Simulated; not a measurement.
# CH8N2Si: the cost of one run

The runs use an electronic-structure code, Gaussian basis; PBE0-D4, def2-SVP first, then def2-TZVP.

114 further runs of the same task are left out: 114 set aside as unsound or not needed.

## (1) Where the work starts

The guess: 12 atoms, charge 0, spin multiplicity 1.

Atoms are counted from 1 here; the program's logs count them from 0.

Bond lengths: Si1–N4 1.729 Å, Si1–N5 1.939 Å, C2–H6 1.091 Å, C2–H7 1.090 Å, C2–H8 1.098 Å, H3–N5 1.227 Å, N4–H9 1.013 Å, N4–H10 1.005 Å, N5–H11 1.014 Å, N5–H12 1.012 Å. Angles: N4–Si1–N5 93.3°, H6–C2–H7 105.8°, H6–C2–H8 108.4°, H7–C2–H8 104.4°, Si1–N4–H9 122.8°, Si1–N4–H10 119.4°, H9–N4–H10 110.4°, Si1–N5–H3 73.6°, Si1–N5–H11 118.3°, Si1–N5–H12 118.1°, H3–N5–H11 118.0°, H3–N5–H12 116.7°, H11–N5–H12 108.8°.

Geometry (Å):

```xyz
12
charge 0, multiplicity 1
Si   -0.7337   -1.0291    0.3064
C     1.3985   -0.1527    0.4813
H     0.6200   -0.0249   -0.7347
N    -1.6114    0.3512    0.8664
N    -0.3709   -0.2368   -1.4259
H     2.1850   -0.8116    0.1105
H     1.3773   -0.2953    1.5614
H     1.7267    0.8870    0.3497
H    -1.3235    1.3016    0.6685
H    -2.0899    0.3064    1.7492
H    -0.9280    0.5596   -1.7158
H    -0.2502   -0.8554   -2.2172
```

Distances that are to change: C2–H3 1.45 Å, Si1–C2 2.31 Å, Si1–H3 1.98 Å.

## (2) Constrained relaxation of the guess

File hold/in.yaml:

```yaml
crystal:
  periodic: [false, false, false]
  atoms:
    - {symbol: Si, position_ang: [-0.733700, -1.029100, 0.306400]}
    - {symbol: C, position_ang: [1.398500, -0.152700, 0.481300]}
    - {symbol: H, position_ang: [0.620000, -0.024900, -0.734700]}
    - {symbol: N, position_ang: [-1.611400, 0.351200, 0.866400]}
    - {symbol: N, position_ang: [-0.370900, -0.236800, -1.425900]}
    - {symbol: H, position_ang: [2.185000, -0.811600, 0.110500]}
    - {symbol: H, position_ang: [1.377300, -0.295300, 1.561400]}
    - {symbol: H, position_ang: [1.726700, 0.887000, 0.349700]}
    - {symbol: H, position_ang: [-1.323500, 1.301600, 0.668500]}
    - {symbol: H, position_ang: [-2.089900, 0.306400, 1.749200]}
    - {symbol: H, position_ang: [-0.928000, 0.559600, -1.715800]}
    - {symbol: H, position_ang: [-0.250200, -0.855400, -2.217200]}
basis:
  gaussian: {orbitals: def2-SVP}
hamiltonian: {xc: pbe0, dispersion: d4}
relax: {f_tol: 0.04, max_steps: 150, escape_saddle: false, constraints: [{distance: [1, 2]}, {distance: [0, 1]}, {distance: [0, 2]}]}
```

The run is started by

```sh
> dft run in.yaml --threads 4 --pin off --events-out ev --progress --plain --max-ram 9574MiB
```

**Question.** How long does this run take on 4 threads of Arm Neoverse V2, shared host?

About 13 s.
